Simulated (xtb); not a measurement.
# C2H4BBrSi (SMILES C#CB[SiH2]Br) at GFN2-xTB

Aim: the vertical ionisation energy of C2H4BBrSi at GFN2-xTB, from 2 runs. 

The results are computed with xtb 6.7.1.

16 further runs of the same task are left out: 16 set aside as unsound or not needed.

### Step 1. The structure to begin with

The species is C2H4BBrSi (9 atoms), meant as a singlet with charge 0. SMILES: `C#CB[SiH2]Br`. The coordinates come from a GFN2-xTB relaxation. This is one conformer, not always the lowest.

Bond lengths: C1–C2 1.209 Å, C2–B3 1.489 Å, B3–Si4 1.959 Å, Si4–Br5 2.253 Å, C1–H6 1.052 Å, B3–H7 1.173 Å, Si4–H8 1.465 Å, Si4–H9 1.466 Å. Some angles: C1–C2–B3 178.1°, C2–B3–Si4 119.0°, B3–Si4–Br5 108.0°, C2–C1–H6 179.4°, C2–B3–H7 118.6°, Si4–B3–H7 122.4°, B3–Si4–H8 118.7°, B3–Si4–H9 117.7°, Br5–Si4–H8 101.2°, Br5–Si4–H9 101.9°.

### Step 2. Energy and forces at GFN2-xTB

File mol.xyz:

```xyz
9

C      1.461520     2.034350     0.199430
C      1.163460     0.882520    -0.015400
B      0.749460    -0.524060    -0.275890
Si    -1.075410    -1.076060     0.173380
Br    -2.500950     0.149970    -1.068750
H      1.731100     3.034600     0.381690
H      1.525000    -1.256580    -0.763820
H     -1.501130    -2.436670    -0.163630
H     -1.553050    -0.808060     1.532990
```

Started as:

```console
xtb mol.xyz --grad --chrg 0 > out.txt 2> xtb.err
```

Output:

```text
* xtb version 6.7.1
[...]
          :  # basis functions                  36          :
[...]
          :  # electrons                        26          :
[...]
          :  Hamiltonian                  GFN2-xTB          :
[...]
          :  net charge                          0          :
          :  unpaired electrons                  0          :
[...]
   *** convergence criteria satisfied after 17 iterations ***
[...]
         ::                     SUMMARY                     ::
         :::::::::::::::::::::::::::::::::::::::::::::::::::::
         :: total energy             -13.324228805087 Eh    ::
         :: gradient norm              0.000410719329 Eh/a0 ::
         :: HOMO-LUMO gap              2.198755977857 eV    ::
         ::.................................................::
         :: SCC energy               -13.518297895634 Eh    ::
         :: -> isotropic ES            0.034718968485 Eh    ::
         :: -> anisotropic ES         -0.003934199665 Eh    ::
         :: -> anisotropic XC         -0.004761759915 Eh    ::
         :: -> dispersion             -0.006299651568 Eh    ::
         :: repulsion energy           0.194069090548 Eh    ::
         :: add. restraining           0.000000000000 Eh    ::
         :: total charge              -0.000000000000 e     ::
         :::::::::::::::::::::::::::::::::::::::::::::::::::::
[...]
        13        2.0000           -0.3943700             -10.7314 (HOMO)
        14                         -0.3135672              -8.5326 (LUMO)
[...]
     #   Z          covCN         q      C6AA      α(0)
     1   6 C        1.909    -0.063    32.802     9.250
     2   6 C        1.890    -0.092    33.643     9.368
     3   5 B        2.782     0.186    18.499     7.191
     4  14 Si       3.604     0.462    98.995    19.107
     5  35 Br       0.826    -0.267   192.253    22.355
     6   1 H        0.928     0.083     1.945     2.181
     7   1 H        0.938    -0.085     5.059     3.517
     8   1 H        0.918    -0.113     6.038     3.843
     9   1 H        0.918    -0.112     5.986     3.826
[...]
molecular dipole:
                 x           y           z       tot (Debye)
 q only:        0.889      -0.222       0.468
   full:        1.916      -0.732       1.194       6.033
molecular quadrupole (traceless):
[...]
          | TOTAL ENERGY              -13.324228805087 Eh   |
          | GRADIENT NORM               0.000410719329 Eh/α |
          | HOMO-LUMO GAP               2.198755977857 eV   |
           -------------------------------------------------
[...]
```

Standard error:

```text
normal termination of xtb
```

Wall time 0.043 s (1 thread of Intel Xeon Platinum 8488C (Sapphire Rapids), shared host).

### Step 3. The doublet cation, same level

File struc.xyz:

```xyz
9

C      1.46152     2.03435     0.19943
C      1.16346     0.88252    -0.01540
B      0.74946    -0.52406    -0.27589
Si    -1.07541    -1.07606     0.17338
Br    -2.50095     0.14997    -1.06875
H      1.73110     3.03460     0.38169
H      1.52500    -1.25658    -0.76382
H     -1.50113    -2.43667    -0.16363
H     -1.55305    -0.80806     1.53299
```

Started as:

```console
xtb --chrg 1 --uhf 1 --grad --json --gfn 2 -- struc.xyz | tee struc.out
```

Output:

```text
* xtb version 6.7.1
[...]
          :  # basis functions                  36          :
[...]
          :  # electrons                        25          :
[...]
          :  Hamiltonian                  GFN2-xTB          :
[...]
          :  net charge                          1          :
          :  unpaired electrons                  1          :
[...]
   *** convergence criteria satisfied after 21 iterations ***
[...]
         ::                     SUMMARY                     ::
         :::::::::::::::::::::::::::::::::::::::::::::::::::::
         :: total energy             -12.828850643869 Eh    ::
         :: gradient norm              0.057723631458 Eh/a0 ::
         :: HOMO-LUMO gap              1.981267763872 eV    ::
         ::.................................................::
         :: SCC energy               -13.022919734417 Eh    ::
         :: -> isotropic ES            0.124328704215 Eh    ::
         :: -> anisotropic ES         -0.012104211640 Eh    ::
         :: -> anisotropic XC          0.008026032862 Eh    ::
         :: -> dispersion             -0.005190054698 Eh    ::
         :: repulsion energy           0.194069090548 Eh    ::
         :: add. restraining           0.000000000000 Eh    ::
         :: total charge               0.999999999999 e     ::
         :::::::::::::::::::::::::::::::::::::::::::::::::::::
[...]
        13        1.0077           -0.5970012             -16.2452 (HOMO)
        14                         -0.5241910             -14.2640 (LUMO)
[...]
     #   Z          covCN         q      C6AA      α(0)
     1   6 C        1.909     0.026    30.447     8.911
     2   6 C        1.890    -0.035    32.053     9.144
     3   5 B        2.782     0.232    17.837     7.061
     4  14 Si       3.604     0.537    97.137    18.927
     5  35 Br       0.826    -0.018   185.226    21.943
     6   1 H        0.928     0.175     1.237     1.739
     7   1 H        0.938     0.043     2.410     2.427
     8   1 H        0.918     0.018     2.758     2.598
     9   1 H        0.918     0.022     2.698     2.569
[...]
molecular dipole:
                 x           y           z       tot (Debye)
 q only:       -0.107      -0.507       0.226
   full:        0.367      -0.675       0.536       2.380
molecular quadrupole (traceless):
[...]
          | TOTAL ENERGY              -12.828850643869 Eh   |
          | GRADIENT NORM               0.057723631458 Eh/α |
          | HOMO-LUMO GAP               1.981267763872 eV   |
           -------------------------------------------------
[...]
```

Standard error:

```text
normal termination of xtb
```

Wall time 0.043 s (1 thread of Intel Xeon Platinum 8488C (Sapphire Rapids), shared host).

### Step 4. Outcome

Level: GFN2-xTB.

```
                                          quantity          value
                   singlet C2H4BBrSi: total energy   -13.32423 Eh
                  singlet C2H4BBrSi: dipole moment         6.03 D
                    singlet C2H4BBrSi: HOMO energy      -10.73 eV
                    singlet C2H4BBrSi: LUMO energy       -8.53 eV
                  singlet C2H4BBrSi: HOMO–LUMO gap        2.20 eV
              singlet C2H4BBrSi: dispersion energy  -16.54 kJ/mol
       singlet C2H4BBrSi: largest force on an atom     0.012 eV/Å
 singlet C2H4BBrSi: mean polarisability (D4 model)     80.6 bohr³
                      doublet cation: total energy   -12.82885 Eh
       doublet cation: HOMO energy (partly filled)      -16.25 eV
                       doublet cation: LUMO energy      -14.26 eV
                 doublet cation: dispersion energy  -13.63 kJ/mol
          doublet cation: largest force on an atom     1.720 eV/Å
    doublet cation: mean polarisability (D4 model)     75.3 bohr³
vertical ionisation energy (to the doublet cation)      13.480 eV
```

The vertical ionisation energy comes to 13.48 eV (311 kcal/mol). No empirical shift is applied, and without it xTB methods put this difference several eV too high.
